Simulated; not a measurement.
# BaPb: from a guess to a relaxed structure, part 2 of 2

Where does this trial cell of BaPb go when cell and atoms are let free?

DFT PBE, scalar-relativistic, plane waves, PAW. Earlier steps stand in the parts before.

## (4) Relaxation on the finer mesh

The end of the coarse run is made exact in the group found at a tolerance of 0.06 Å and reduced to its primitive cell.

Input file input.yaml:

```yaml
crystal:
  lattice:
    - [0.0, 3.6207831051, 3.6207831051]
    - [3.6207831051, 0.0, 3.6207831051]
    - [3.6207831051, 3.6207831051, 0.0]
  atoms:
    - { symbol: Ba, position: [0.0, 0.0, 0.0] }
    - { symbol: Pb, position: [0.5, 0.5, 0.5] }
basis:
  ecutwfc: 420
kpoints:
  mp_grid: { grid: [14, 14, 14] }
hamiltonian:
  xc: pbe
scf:
  occupations: { method: gaussian, width: 0.1 }
output:
  forces: true
  stress: true
  eigenvalues: true
relax:
  adjacent_minimum: "off"
  f_tol: 0.01
  max_steps: 80
  cell: { stress_tol: 0.05 }
```

Command:

```console
> dft run input.yaml --threads 1 --pin off --max-ram 2048MiB --backend cpu --events-out ev --progress --plain --runs-dir out
```

Log, shortened:

```text
Warning: RAYON_NUM_THREADS=1 ignored (pool sized by the plan → 1); use --threads N
[...]
Pseudopotentials: kind: paw
Pseudopotential: Ba, paw, valence charge 10, recommended cutoff 420 eV (normal), Ba.paw
Pseudopotential: Pb, paw, valence charge 14, recommended cutoff 420 eV (normal), Pb.paw
Functional definition: PBE
[...]
Crystal: 2 atoms, lattice volume = 94.937 Å³
Basis set: ecut = 420 eV, 1837 PW (Γ), exchange–correlation on 72×72×72 points (8 copies of the dense FFT grid, shifted against one another)
Bands: 16, of which v1, the nominal top of the filled ones, is band 12 counted from 1 (11 counted from 0)
Symmetry: 48 space group operations
Space group: Fm-3m (ITA 225), of the structure as read, at distance tolerance 4.6e-5 Å
k-points: 104 of 2744
[...]
SCF iter   1: F=—  HF=-17856.281210 eV  |F-HF|=—  |Δ(HF+E_count)|=         —  Δρ=7.67e-4  dr2=1.32e-3  ethr=1.77e-3  ⟨swp⟩=8.5  Hψ=10664  notcnv=0
[...]
--- Stress (GPa, compression-positive) ---
       -0.019750      -0.000000       0.000000
       -0.000000      -0.019750      -0.000000
        0.000000      -0.000000      -0.019750
  P = ⅓ Tr σ = -0.0198 GPa (-0.198 kbar)
--- Band table (eV; the first three rows and the last of 104) ---
  k-point 0: bands = ["-21.3934", "-9.9430", "-9.9430", "-9.9073", "-9.9073", "-9.9073", "-6.5632", "-6.5632", "-6.5632", "-1.7254", "7.8695", "7.8695", "7.8695", "8.7524", "8.7524", "8.7524"]
[...]
--- Relaxed structure (2 steps of the walk, 2 accepted, 1 SCFs on fresh bases) ---
  F+E_penalty+E_count = -17856.28128820 eV   max|allowed force component| = 7.205e-29 eV/Å   (the final SCF, on the basis selected at the relaxed cell)
  cell:  # Å, volume = 94.7575 Å³
    - [-1.4330733842518844e-35, 3.6184941910435833, 3.6184941910435833]
    - [3.6184941910435833, 1.5923037602798717e-36, 3.6184941910435833]
    - [3.6184941910435833, 3.6184941910435833, -6.369215041119487e-36]
  atoms:
    - { symbol: Ba, position: [2.6837895794172947e-37, -1.5583294332100422e-37, -5.021283729232358e-37] }
    - { symbol: Pb, position: [0.5, 0.5, 0.5] }
```

Run time: 24 s. Hardware: 1 thread of Arm Neoverse V2, shared host; peak memory 0.47 GiB.

Step by step:

| step | E - E(step 1) (eV/cell) | largest force component (eV/Å) | pressure (GPa) | volume (Å³) |
| --- | --- | --- | --- | --- |
| 1 | 0.0000 | 0.0000 | -0.06 | 94.94 |
| 2 | -0.0001 | 0.0000 | -0.02 | 94.76 |
| 3 | 0.0000 | 0.0000 | -0.02 | 94.76 |

Step 1 is the start. Step 3 repeats the geometry before it on a plane-wave basis chosen anew for that cell, so its energy need not be comparable with the rows above.

Lengths and angles in the start's conventional setting:

|  | before | after | change |
| --- | --- | --- | --- |
| a (Å) | 7.242 | 7.237 | -0.1 % |
| b (Å) | 7.242 | 7.237 | -0.1 % |
| c (Å) | 7.242 | 7.237 | -0.1 % |
| volume (Å³/atom) | 47.47 | 47.38 | -0.2 % |
| shortest distance (Å) | 3.621 | 3.618 | -0.1 % |
| space group (0.01 Å) | Fm-3m | Fm-3m | same |

Forces and stress were held to the start's 48 operations: a distortion of lower symmetry was not tested.

## (5) Results

What follows sums up all 2 parts. Changes of volume or cell count from the first structure of part 1.

| quantity | value |
| --- | --- |
| symmetry at the end (tolerance 0.05 Å) | space group Fm-3m (No. 225) |
| conventional cell | a = 7.237 Å, b = 7.237 Å, c = 7.237 Å, α = 90.00°, β = 90.00°, γ = 90.00° |
| volume | 47.38 Å³/atom |
| energy over the elements | -0.16 eV/atom |
| gap on the mesh | none (metal) |

The space group Fm-3m (No. 225) is kept, and the volume per atom grows by 39.7 % from the first guess. It lies below the elements, which doesn't yet make it stable: competing phases were not computed in this session. No finished test with a distortion of lower symmetry is shown, so the end may be a saddle point. The runs treat Pb without spin-orbit coupling.
